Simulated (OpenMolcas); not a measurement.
# A workflow on [CuN3H9Cl3]− (fac-[CuCl3(NH3)3]-)

Wanted: a series of 8 runs (ROHF/ANO-RCC-MB, CASSCF(9,5)/ANO-RCC-VDZ, CASPT2(9,5)/ANO-RCC-VDZ, PC-NEVPT2(9,5)/ANO-RCC-VDZ, MC-PDFT[ftPBE](9,5)/ANO-RCC-VDZ, SC-NEVPT2(9,5)/ANO-RCC-VDZ) of [CuN3H9Cl3]− (fac-[CuCl3(NH3)3]-). 

Program for the calculation: OpenMolcas 26.06.

1 further run of the same task is left out (it didn't finish).

## Step 1: Starting point

The species is [CuN3H9Cl3]− (16 atoms), meant as a doublet with charge -1. SMILES: `[NH3]->[Cu-](<-[NH3])(<-[NH3])([Cl])([Cl])[Cl]`. The shape comes from GFN1-xTB, which is rough for such elements, and wasn't checked as a minimum.

Bond lengths: Cu1–Cl2 2.271 Å, Cu1–N3 2.210 Å, Cu1–Cl7 2.484 Å, Cu1–Cl12 2.374 Å, Cu1–N13 2.385 Å, N3–H4 1.007 Å, N3–H5 1.005 Å, N3–H6 1.008 Å, N8–H9 1.008 Å, N8–H10 1.007 Å, N8–H11 1.009 Å, N13–H14 1.006 Å, N13–H15 1.007 Å, N13–H16 1.008 Å. Some angles: Cl2–Cu1–N3 165.2°, Cl2–Cu1–Cl7 107.0°, Cl2–Cu1–Cl12 103.0°, Cl2–Cu1–N13 84.3°, N3–Cu1–Cl7 81.1°, N3–Cu1–Cl12 83.4°, N3–Cu1–N13 85.0°, Cl7–Cu1–Cl12 117.2°, Cl7–Cu1–N13 79.7°, Cl12–Cu1–N13 157.5°.

## Step 2: The energy at ROHF/ANO-RCC-MB (DKH2) (run 1)

The input, step1.input:

```
* Cl3CuH9N3 Hartree-Fock
&GATEWAY
BasisSet
Cu.ANO-RCC-MB....
Cu1 0.662600 0.690200 0.499490 angstrom
End of Basis
BasisSet
Cl.ANO-RCC-MB....
Cl2 0.388510 0.537250 2.748990 angstrom
Cl7 3.020620 0.079720 0.011210 angstrom
Cl12 -0.000650 2.921500 0.031560 angstrom
End of Basis
BasisSet
N.ANO-RCC-MB....
N3 0.507700 0.453780 -1.692760 angstrom
N8 -1.852580 0.368180 0.449700 angstrom
N13 0.507700 -1.689000 0.556000 angstrom
End of Basis
BasisSet
H.ANO-RCC-MB....
H4 0.279970 1.373120 -2.035810 angstrom
H5 -0.133960 -0.222020 -2.069950 angstrom
H6 1.449900 0.227680 -1.970770 angstrom
H9 -2.013710 0.201680 1.430950 angstrom
H10 -2.439400 -0.237130 -0.100200 angstrom
H11 -2.079330 1.331800 0.255910 angstrom
H14 -0.122660 -2.255810 0.013840 angstrom
H15 0.362090 -1.858460 1.538380 angstrom
H16 1.463210 -1.922490 0.333480 angstrom
End of Basis
&SEWARD
Relativistic=R02E00
&SCF
UHF
Charge=-1
Spin=2
PrOrbitals=1
&RASSCF
FileOrb=$Project.UnaOrb
Spin=2
Nactel=1 0 0
Inactive=55
Ras2=1
OutOrbitals=Canonical
OrbListing=NoCore
```

On the command line:

```console
$ export MOLCAS_MEM=1860
$ pymolcas step1.input > step1.log
```

Log:

```text
--- Start Module: gateway ---
[...]
--- Stop Module: gateway /rc=_RC_ALL_IS_WELL_ ---
[...]
      Basis functions           69
[...]
--- Start Module: scf ---
[...]
       Convergence after  22 Iterations
[...]
::    Total SCF energy                              -3204.4806954786
[...]
      Total spin, S                                     0.5001707892
[...]
--- Stop Module: scf /rc=_RC_ALL_IS_WELL_ ---
[...]
--- Start Module: rasscf ---
[...]
      Number of active orbitals                  1
[...]
      Spin quantum number                      0.5
[...]
      Active orbitals                            1
[...]
      Number of CSFs                             1
[...]
      Number of root(s) required                 1
[...]
      Convergence after  7 iterations
[...]
      printout of CI-coefficients larger than  0.05 for root  1
      energy=   -3204.480609
      conf/sym  1     Coeff  Weight
             1  u   1.00000 1.00000
      Natural orbitals and occupation numbers for root  1
      sym 1:   1.000000
      ************************************************************************************************************************
      *                                                    Final results                                                     *
[...]
::    RASSCF root number  1 Total energy:  -3204.48060869
[...]
      Total electronic charge=  111.000000
      Total            charge=   -1.000000
[...]
      Dipole Moment (debye):
      Origin of the operator (angstrom)=    0.6665    0.6927    0.5336
                   X= -7.3597E+00               Y= -7.5278E+00               Z= -6.2756E+00           Total=  1.2256E+01
      Center of Charge (angstrom)
[...]
--- Stop Module: rasscf /rc=_RC_ALL_IS_WELL_ ---
[...]
```

Wall time 20 s (1 thread of Arm Neoverse V2, shared host); peak memory 0.46 GiB.

## Step 3: The vertical excitations at CASSCF(9,5)/ANO-RCC-VDZ (DKH2, RICD fitting, 5 states averaged) (run 2)

The input, step2.input:

```
&GATEWAY
 BasisSet
 Cu.ANO-RCC-MB....
 Cu1 0.662600 0.690200 0.499490 angstrom
 End of Basis
 BasisSet
 Cl.ANO-RCC-MB....
 Cl2 0.388510 0.537250 2.748990 angstrom
 Cl7 3.020620 0.079720 0.011210 angstrom
 Cl12 -0.000650 2.921500 0.031560 angstrom
 End of Basis
 BasisSet
 N.ANO-RCC-MB....
 N3 0.507700 0.453780 -1.692760 angstrom
 N8 -1.852580 0.368180 0.449700 angstrom
 N13 0.507700 -1.689000 0.556000 angstrom
 End of Basis
 BasisSet
 H.ANO-RCC-MB....
 H4 0.279970 1.373120 -2.035810 angstrom
 H5 -0.133960 -0.222020 -2.069950 angstrom
 H6 1.449900 0.227680 -1.970770 angstrom
 H9 -2.013710 0.201680 1.430950 angstrom
 H10 -2.439400 -0.237130 -0.100200 angstrom
 H11 -2.079330 1.331800 0.255910 angstrom
 H14 -0.122660 -2.255810 0.013840 angstrom
 H15 0.362090 -1.858460 1.538380 angstrom
 H16 1.463210 -1.922490 0.333480 angstrom
 End of Basis

&SEWARD
 Relativistic=R02E00

&RASSCF
 FileOrb=$CurrDir/step1.RasOrb
 Alter=4
 1 34 52
 1 35 53
 1 36 54
 1 37 55
 Spin=2
 Nactel=9 0 0
 Inactive=51
 Ras2=5
 CIRoot=5 5 1
 OrbListing=Nothing
>>> COPY $Project.RunFile RUNFIL1
>>> COPY $Project.RasOrb INPORB

&GATEWAY
 BasisSet
 Cu.ANO-RCC-VDZ....
 Cu1 0.662600 0.690200 0.499490 angstrom
 End of Basis
 BasisSet
 Cl.ANO-RCC-VDZ....
 Cl2 0.388510 0.537250 2.748990 angstrom
 Cl7 3.020620 0.079720 0.011210 angstrom
 Cl12 -0.000650 2.921500 0.031560 angstrom
 End of Basis
 BasisSet
 N.ANO-RCC-VDZ....
 N3 0.507700 0.453780 -1.692760 angstrom
 N8 -1.852580 0.368180 0.449700 angstrom
 N13 0.507700 -1.689000 0.556000 angstrom
 End of Basis
 BasisSet
 H.ANO-RCC-VDZ....
 H4 0.279970 1.373120 -2.035810 angstrom
 H5 -0.133960 -0.222020 -2.069950 angstrom
 H6 1.449900 0.227680 -1.970770 angstrom
 H9 -2.013710 0.201680 1.430950 angstrom
 H10 -2.439400 -0.237130 -0.100200 angstrom
 H11 -2.079330 1.331800 0.255910 angstrom
 H14 -0.122660 -2.255810 0.013840 angstrom
 H15 0.362090 -1.858460 1.538380 angstrom
 H16 1.463210 -1.922490 0.333480 angstrom
 End of Basis
 RICD

&SEWARD
 Relativistic=R02E00
>>> COPY $Project.RunFile RUNFIL2

&EXPBAS

&RASSCF
 FileOrb=$Project.ExpOrb
 Spin=2
 Nactel=9 0 0
 Inactive=51
 Ras2=5
 CIRoot=5 5 1
 OrbListing=NoCore
```

On the command line:

```console
$ export MOLCAS_MEM=1860
$ pymolcas step2.input > step2.log
```

Log:

```text
--- Start Module: gateway ---
[...]
--- Stop Module: gateway /rc=_RC_ALL_IS_WELL_ ---
[...]
      Basis functions           69
[...]
      Number of active orbitals                  5
[...]
      Spin quantum number                      0.5
[...]
      Active orbitals                            5
[...]
      Number of CSFs                             5
[...]
      Number of root(s) required                 5
[...]
      Convergence after 14 iterations
[...]
      printout of CI-coefficients larger than  0.05 for root  1
      energy=   -3204.480337
      conf/sym  11111     Coeff  Weight
             1  2222u   0.97245 0.94565
             2  222u2   0.22702 0.05154
[...]
      Natural orbitals and occupation numbers for root  1
      sym 1:   2.000000   2.000000   2.000000   2.000000   1.000000
      Natural orbitals and occupation numbers for root  2
      sym 1:   2.000000   2.000000   1.000000   2.000000   2.000000
      Natural orbitals and occupation numbers for root  3
      sym 1:   2.000000   1.000000   2.000000   2.000000   2.000000
[...]
::    RASSCF root number  1 Total energy:  -3204.48033701
::    RASSCF root number  2 Total energy:  -3204.46463176
[...]
      Basis functions          111
[...]
--- Start Module: expbas ---
[...]
--- Start Module: rasscf ---
[...]
      Convergence after 18 iterations
[...]
      Natural orbitals and occupation numbers for root  2
      sym 1:   2.000000   2.000000   1.000000   2.000000   2.000000
      Natural orbitals and occupation numbers for root  3
      sym 1:   1.000000   2.000000   2.000000   2.000000   2.000000
      Natural orbitals and occupation numbers for root  4
      sym 1:   2.000000   1.000000   2.000000   2.000000   2.000000
      Natural orbitals and occupation numbers for root  5
      sym 1:   1.000000   2.000000   2.000000   2.000000   2.000000
      ************************************************************************************************************************
      *                                                    Final results                                                     *
[...]
::    RASSCF root number  2 Total energy:  -3204.77552932
::    RASSCF root number  3 Total energy:  -3204.76744319
::    RASSCF root number  4 Total energy:  -3204.76641586
::    RASSCF root number  5 Total energy:  -3204.76503251
[...]
      Total electronic charge=  111.000000
      Total            charge=   -1.000000
[...]
      Dipole Moment (debye):
      Origin of the operator (angstrom)=    0.6665    0.6927    0.5336
                   X= -7.7175E+00               Y= -7.8797E+00               Z= -6.4094E+00           Total=  1.2757E+01
      Center of Charge (angstrom)
[...]
```

Wall time 35 s (1 thread of Arm Neoverse V2, shared host); peak memory 0.46 GiB.

The roots found:

```
excited state  energy (eV)
            1        0.363
            2        0.583
            3        0.611
            4        0.648
```

## Step 4: A calculation of the kind “magnetism” at CASSCF(9,5)/ANO-RCC-VDZ (DKH2, RICD fitting, multiplet size 2, 5 states averaged) (run 3)

The input, step3.inp:

```
&GATEWAY
 BASISSET
 Cu.ANO-RCC-VDZ....
 Cu1 0.662600 0.690200 0.499490 angstrom
 End of Basis
 BASISSET
 Cl.ANO-RCC-VDZ....
 Cl2 0.388510 0.537250 2.748990 angstrom
 Cl7 3.020620 0.079720 0.011210 angstrom
 Cl12 -0.000650 2.921500 0.031560 angstrom
 End of Basis
 BASISSET
 N.ANO-RCC-VDZ....
 N3 0.507700 0.453780 -1.692760 angstrom
 N8 -1.852580 0.368180 0.449700 angstrom
 N13 0.507700 -1.689000 0.556000 angstrom
 End of Basis
 BASISSET
 H.ANO-RCC-VDZ....
 H4 0.279970 1.373120 -2.035810 angstrom
 H5 -0.133960 -0.222020 -2.069950 angstrom
 H6 1.449900 0.227680 -1.970770 angstrom
 H9 -2.013710 0.201680 1.430950 angstrom
 H10 -2.439400 -0.237130 -0.100200 angstrom
 H11 -2.079330 1.331800 0.255910 angstrom
 H14 -0.122660 -2.255810 0.013840 angstrom
 H15 0.362090 -1.858460 1.538380 angstrom
 H16 1.463210 -1.922490 0.333480 angstrom
 End of Basis
 RICD
 AMFI
 ANGMOM=0.0 0.0 0.0

&SEWARD
 RELATIVISTIC=R02E00

&RASSCF
 FILEORB=$CurrDir/step2.RasOrb
 SPIN=2
 NACTEL=9 0 0
 INACTIVE=51
 RAS2=5
 CIROOT=5 5 1
 ORBLISTING=NoCore
>>> COPY $Project.JobIph JOB001

&RASSI
 NROFJOBIPHS=1 all
 SPINORBIT
 MEES
 EPRG=1.0
 PROPERTIES=3
 'ANGMOM' 1
 'ANGMOM' 2
 'ANGMOM' 3

&SINGLE_ANISO
 MLTP=1
 2
 TINT=0 300 7
```

On the command line:

```console
$ export MOLCAS_MEM=1860
$ pymolcas step3.inp > step3.log
```

Log:

```text
--- Start Module: gateway ---
[...]
--- Stop Module: gateway /rc=_RC_ALL_IS_WELL_ ---
[...]
      Basis functions          111
[...]
      Number of active orbitals                  5
[...]
      Spin quantum number                      0.5
[...]
      Active orbitals                            5
[...]
      Number of CSFs                             5
[...]
      Number of root(s) required                 5
[...]
      Convergence after  4 iterations
[...]
      printout of CI-coefficients larger than  0.05 for root  1
      energy=   -3204.788854
      conf/sym  11111     Coeff  Weight
             1  2222u  -0.09657 0.00933
             2  222u2  -0.76551 0.58600
             3  22u22   0.10048 0.01010
             4  2u222   0.11789 0.01390
             5  u2222   0.61699 0.38068
[...]
      Natural orbitals and occupation numbers for root  1
      sym 1:   2.000000   2.000000   2.000000   1.000000   2.000000
      Natural orbitals and occupation numbers for root  2
      sym 1:   2.000000   2.000000   1.000000   2.000000   2.000000
      Natural orbitals and occupation numbers for root  3
      sym 1:   2.000000   2.000000   2.000000   2.000000   1.000000
      Natural orbitals and occupation numbers for root  4
      sym 1:   2.000000   1.000000   2.000000   2.000000   2.000000
      Natural orbitals and occupation numbers for root  5
      sym 1:   1.000000   2.000000   2.000000   2.000000   2.000000
      ************************************************************************************************************************
      *                                                    Final results                                                     *
[...]
::    RASSCF root number  1 Total energy:  -3204.78885370
::    RASSCF root number  2 Total energy:  -3204.77552932
[...]
      Total electronic charge=  111.000000
      Total            charge=   -1.000000
[...]
      Dipole Moment (debye):
      Origin of the operator (angstrom)=    0.6665    0.6927    0.5336
                   X= -7.7175E+00               Y= -7.8797E+00               Z= -6.4094E+00           Total=  1.2757E+01
      Center of Charge (angstrom)
[...]
--- Start Module: rassi ---
[...]
::    SO-RASSI State    7     Total energy:   -3204.76405577911282
::    SO-RASSI State    8     Total energy:   -3204.76405577911282
::    SO-RASSI State    9     Total energy:   -3204.76219337780003
::    SO-RASSI State   10     Total energy:   -3204.76219337780003
[...]
--- Stop Module: rassi /rc=_RC_ALL_IS_WELL_ ---
--- Start Module: single_aniso ---
[...]
--- Stop Module: single_aniso /rc=_RC_ALL_IS_WELL_ ---
[...]
```

Run time: 11 s. Hardware: 1 thread of Arm Neoverse V2, shared host; peak memory 0.16 GiB.

The roots found:

```
excited state  energy (eV)  strength    label
            1        0.363    0.0000  doublet
            2        0.583    0.0000  doublet
            3        0.611    0.0000  doublet
            4        0.648    0.0000  doublet
```

Runs 4 to 7 aren't shown in full; the table further down has their settings and results.

## Step 5: The energy at SC-NEVPT2(9,5)/ANO-RCC-VDZ (DKH2, RICD fitting, pt2 variant SC-NEVPT2) (run 8)

The input, step8.inp:

```
* Cl3CuH9N3 NEVPT2

&GATEWAY
  BasisSet
  Cu.ANO-RCC-VDZ....
  Cu1 0.662600 0.690200 0.499490 angstrom
  End of Basis
  BasisSet
  Cl.ANO-RCC-VDZ....
  Cl2 0.388510 0.537250 2.748990 angstrom
  Cl7 3.020620 0.079720 0.011210 angstrom
  Cl12 -0.000650 2.921500 0.031560 angstrom
  End of Basis
  BasisSet
  N.ANO-RCC-VDZ....
  N3 0.507700 0.453780 -1.692760 angstrom
  N8 -1.852580 0.368180 0.449700 angstrom
  N13 0.507700 -1.689000 0.556000 angstrom
  End of Basis
  BasisSet
  H.ANO-RCC-VDZ....
  H4 0.279970 1.373120 -2.035810 angstrom
  H5 -0.133960 -0.222020 -2.069950 angstrom
  H6 1.449900 0.227680 -1.970770 angstrom
  H9 -2.013710 0.201680 1.430950 angstrom
  H10 -2.439400 -0.237130 -0.100200 angstrom
  H11 -2.079330 1.331800 0.255910 angstrom
  H14 -0.122660 -2.255810 0.013840 angstrom
  H15 0.362090 -1.858460 1.538380 angstrom
  H16 1.463210 -1.922490 0.333480 angstrom
  End of Basis
  RICD

&SEWARD
  Relativistic = R02E00

&RASSCF
  FileOrb = $CurrDir/step2.RasOrb
  Spin = 2
  Nactel = 9 0 0
  Inactive = 51
  Ras2 = 5
  OrbListing = NoCore

&CASPT2
  SC-NEVPT2
```

On the command line:

```console
$ export MOLCAS_MEM=1860
$ pymolcas step8.inp > step8.log
```

Log:

```text
--- Start Module: gateway ---
[...]
--- Stop Module: gateway /rc=_RC_ALL_IS_WELL_ ---
[...]
      Basis functions          111
[...]
--- Start Module: rasscf ---
[...]
      Number of active orbitals                  5
[...]
      Spin quantum number                      0.5
[...]
      Active orbitals                            5
[...]
      Number of CSFs                             5
[...]
      Number of root(s) required                 1
[...]
      Convergence after 10 iterations
[...]
      printout of CI-coefficients larger than  0.05 for root  1
      energy=   -3204.790154
      conf/sym  11111     Coeff  Weight
             2  222u2  -1.00000 1.00000
      Natural orbitals and occupation numbers for root  1
      sym 1:   2.000000   2.000000   2.000000   1.000000   2.000000
      ************************************************************************************************************************
      *                                                    Final results                                                     *
[...]
::    RASSCF root number  1 Total energy:  -3204.79015376
[...]
      Total electronic charge=  111.000000
      Total            charge=   -1.000000
[...]
      Dipole Moment (debye):
      Origin of the operator (angstrom)=    0.6665    0.6927    0.5336
                   X= -7.8392E+00               Y= -7.9152E+00               Z= -6.3957E+00           Total=  1.2846E+01
      Center of Charge (angstrom)
[...]
--- Stop Module: rasscf /rc=_RC_ALL_IS_WELL_ ---
[...]
--- Start Module: caspt2 ---
[...]
      E2 (Variational):          -0.8322148457
[...]
      E2 (Variational):          -0.8322022013
      Total energy:           -3205.6223559646
[...]
      Reference weight:           0.80816
[...]
::    SC-NEVPT2 Root  1     Total energy:  -3205.62235596
[...]
--- Stop Module: caspt2 /rc=_RC_ALL_IS_WELL_ ---
[...]
```

Wall time 12 s (1 thread of Arm Neoverse V2, shared host); peak memory 0.16 GiB.

## Step 6: All runs side by side

```
run                                                                                                                   level  integral approximation       task   energy (Eh)  wall time
  1                                                                                                  ROHF/ANO-RCC-MB (DKH2)                    none     energy  -3204.480609       20 s
  2                                                         CASSCF(9,5)/ANO-RCC-VDZ (DKH2, RICD fitting, 5 states averaged)                    RICD    excited  -3204.788854       35 s
  3                                       CASSCF(9,5)/ANO-RCC-VDZ (DKH2, RICD fitting, multiplet size 2, 5 states averaged)                    RICD  magnetism  -3204.788854       11 s
  4  CASPT2(9,5)/ANO-RCC-VDZ (DKH2, RICD fitting, ipea shift 0.25 Eh, multiplet size 2, pt2 variant XMS, 5 states averaged)                    RICD  magnetism  -3205.662352       22 s
  5                            PC-NEVPT2(9,5)/ANO-RCC-VDZ (DKH2, RICD fitting, pt2 variant QD-PC-NEVPT2, 5 states averaged)                    RICD    excited  -3205.622282       17 s
  6                                                 MC-PDFT[ftPBE](9,5)/ANO-RCC-VDZ (DKH2, RICD fitting, 5 states averaged)                    RICD    excited  -3209.126124       24 s
  7                                        CASPT2(9,5)/ANO-RCC-VDZ (DKH2, RICD fitting, ipea shift 0.25 Eh, pt2 variant SS)                    RICD     energy  -3205.656682       13 s
  8                                                  SC-NEVPT2(9,5)/ANO-RCC-VDZ (DKH2, RICD fitting, pt2 variant SC-NEVPT2)                    RICD     energy  -3205.622356       12 s
```

## Step 7: What came out

| quantity | value |
| --- | --- |
| run 8, SC-NEVPT2(9,5)/ANO-RCC-VDZ: total energy | -3205.62236 Eh |

**Reading.** In run 1 the basis is minimal, so the values are rough. All runs together took 2.6 min, the longest 35 s.
